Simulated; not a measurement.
# CrBrO: the cost of one run

Program: an electronic-structure code. Level of theory: reference: DFT r2SCAN, plane waves, PAW, scalar-relativistic, collinear spin. These are calculated values, not measurements.

### 1 The system as given

Symmetry: P1, No. 1, triclinic system. Conventional cell: a = 3.274 Å, b = 3.967 Å, c = 8.279 Å, α = 94.26°, β = 90.78°, γ = 90.83°. Around Cr (site symmetry 1) lie 4 O at 1.86 to 2.23 Å and 2 Br at 2.52 to 2.57 Å. Around Cr (site symmetry 1) lie 4 O at 1.91 to 2.13 Å and 2 Br at 2.30 to 2.46 Å. O (site symmetry 1) is surrounded by 4 Cr at 1.94 to 2.13 Å. O (site symmetry 1) has 4 Cr at 1.86 to 2.23 Å as nearest neighbours. Br (site symmetry 1) is surrounded by 2 Cr at 2.52 to 2.57 Å. Br (site symmetry 1) has 2 Cr at 2.30 to 2.46 Å as nearest neighbours.

Structure file:

```cif
data_structure
_symmetry_space_group_name_H-M 'P1'
_symmetry_Int_Tables_number 1
_cell_length_a 3.2736
_cell_length_b 3.9672
_cell_length_c 8.2789
_cell_angle_alpha 94.261
_cell_angle_beta 90.779
_cell_angle_gamma 90.828
_cell_volume 107.20
loop_
_atom_site_label
_atom_site_type_symbol
_atom_site_symmetry_multiplicity
_atom_site_Wyckoff_symbol
_atom_site_fract_x
_atom_site_fract_y
_atom_site_fract_z
_atom_site_occupancy
Cr1 Cr 1 a 0.74191 0.22575 0.09447 1
Cr2 Cr 1 a 0.24479 0.73743 0.89473 1
O1 O 1 a 0.26937 0.27034 0.95424 1
O2 O 1 a 0.78633 0.76489 0.03581 1
Br1 Br 1 a 0.26357 0.25172 0.33018 1
Br2 Br 1 a 0.77300 0.77180 0.68822 1
```

### 2 Baseline

input.yaml reads:

```yaml
crystal:
  lattice:
    - [3.964424, 0.028974, -0.14491]
    - [0.024242, 3.273408, 0.022477]
    - [-0.313603, 0.058139, 8.27276]
  atoms:
    - { symbol: Cr, position: [0.225752, 0.25809, 0.094474], spin: 2.3 }
    - { symbol: Cr, position: [0.737428, 0.755208, 0.894734], spin: -2.3 }
    - { symbol: O, position: [0.27034, 0.730635, 0.954242] }
    - { symbol: O, position: [0.764888, 0.21367, 0.035805] }
    - { symbol: Br, position: [0.251725, 0.736434, 0.330177] }
    - { symbol: Br, position: [0.771801, 0.226998, 0.688218] }
kpoints:
  mp_grid: { grid: [5, 6, 2], shift: [0.0, 0.5, 0.5] }
magnetization:
  spin_polarized: true
scf:
  occupations: { method: fermi_dirac }
hamiltonian:
  pseudopotentials: { kind: paw }
  xc: r2scan
basis:
  ecutwfc: 500
output:
  forces: true
  stress: true
  eigenvalues: true
```

On the command line:

```bash
dft run input.yaml --threads 1 --pin off --max-ram 2560MiB --backend cpu --events-out ev --progress --plain --runs-dir out
```

Q: Estimate wall time and peak memory on 1 thread of an x86-64 CPU, shared host.

About 75 s, with a peak of 0.72 GiB.
